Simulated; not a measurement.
**SiBr6: what a guessed cell relaxes into**

The task: take a trial cell of SiBr6 to zero force and stress.

Program: an electronic-structure code. Level of theory: DFT PBE, scalar-relativistic, plane waves, PAW. These are calculated values, not measurements.

2 further runs of the same task are left out: 1 that didn't finish, 1 set aside as unsound or not needed.

## (1) The system as given

Symmetry: Pm-3m, No. 221, cubic system. The conventional cell has a = 5.959 Å, b = 5.959 Å, c = 5.959 Å, α = 90.00°, β = 90.00°, γ = 90.00°. Around Si (site symmetry m-3m) lie 24 Br at 4.35 Å. Br (site symmetry 4mm) is surrounded by 1 Br at 2.13 Å.

As a file:

```cif
data_structure
_symmetry_space_group_name_H-M 'P 1'
_symmetry_Int_Tables_number 1
_cell_length_a 5.9590
_cell_length_b 5.9590
_cell_length_c 5.9590
_cell_angle_alpha 90.000
_cell_angle_beta 90.000
_cell_angle_gamma 90.000
_cell_volume 211.60
loop_
_atom_site_label
_atom_site_type_symbol
_atom_site_fract_x
_atom_site_fract_y
_atom_site_fract_z
_atom_site_occupancy
Si1 Si 0.50000 0.50000 0.50000 1
Br1 Br 0.32124 0.00000 0.00000 1
Br2 Br 0.67876 0.00000 0.00000 1
Br3 Br 0.00000 0.32124 0.00000 1
Br4 Br 0.00000 0.67876 0.00000 1
Br5 Br 0.00000 0.00000 0.32124 1
Br6 Br 0.00000 0.00000 0.67876 1
```

The cell is invented: random cell by space group and Wyckoff sites (Pm-3m, No. 221). Lengths come from tabulated atomic sizes and are only a guess.

## (2) A first look at the guess

input.yaml reads:

```yaml
crystal:
  lattice:
    - [5.95895222, 0.0, 0.0]
    - [0.0, 5.95895222, 0.0]
    - [0.0, 0.0, 5.95895222]
  atoms:
    - { symbol: Si, position: [0.5, 0.5, 0.5] }
    - { symbol: Br, position: [0.32123525, 0.0, 0.0] }
    - { symbol: Br, position: [0.67876475, 0.0, 0.0] }
    - { symbol: Br, position: [0.0, 0.32123525, 0.0] }
    - { symbol: Br, position: [0.0, 0.67876475, 0.0] }
    - { symbol: Br, position: [0.0, 0.0, 0.32123525] }
    - { symbol: Br, position: [0.0, 0.0, 0.67876475] }
basis:
  ecutwfc: 420
kpoints:
  mp_grid: { grid: [4, 4, 4] }
hamiltonian:
  xc: pbe
scf:
  occupations: { method: gaussian, width: 0.1 }
  lower_state_search: "off"
output:
  forces: true
  stress: true
  eigenvalues: true
```

The run is started by

```
$ dft run input.yaml --threads 1 --pin off --max-ram 2048MiB --backend cpu --events-out ev --progress --plain --runs-dir out
```

Standard output, cut to the lines that bear on the results:

```text
[...]
SCF converged after 10 iterations
Free energy (F): -17320.808104 eV
[...]
E sigma→0 (E₀):  -17320.774380 eV
Entropy (-TS):   -0.067448 eV (-9.635 meV/atom)
Fermi energy:    4.573269 eV
[...]
--- Forces (eV/Å), atoms counted from 1 ---
  atom   1  Si     0.00000000    -0.00000000     0.00000000
  atom   2  Br    -0.83527766     0.00000000     0.00000000
  atom   3  Br     0.83527766    -0.00000000     0.00000000
  atom   4  Br    -0.00000000    -0.83527766     0.00000000
  atom   5  Br     0.00000000     0.83527766     0.00000000
  atom   6  Br     0.00000000     0.00000000    -0.83527766
  atom   7  Br     0.00000000     0.00000000     0.83527766
[...]
--- Stress (GPa, compression-positive) ---
       25.457192       0.000000      -0.000000
       -0.000000      25.457192       0.000000
        0.000000       0.000000      25.457192
  P = ⅓ Tr σ = 25.4572 GPa (254.572 kbar)
--- Band table (eV; the first three rows and the last of 10) ---
[...]
```

It took 2.5 s on 1 thread of Intel Xeon 6975P-C (Granite Rapids), shared host; peak memory 0.45 GiB.

From the probe: pressure 25.5 GPa, largest force 0.84 eV/Å, gap on this mesh none (metal). A guess like this is first relaxed loosely on the coarse mesh.

(Continued in part 2 of 4.)
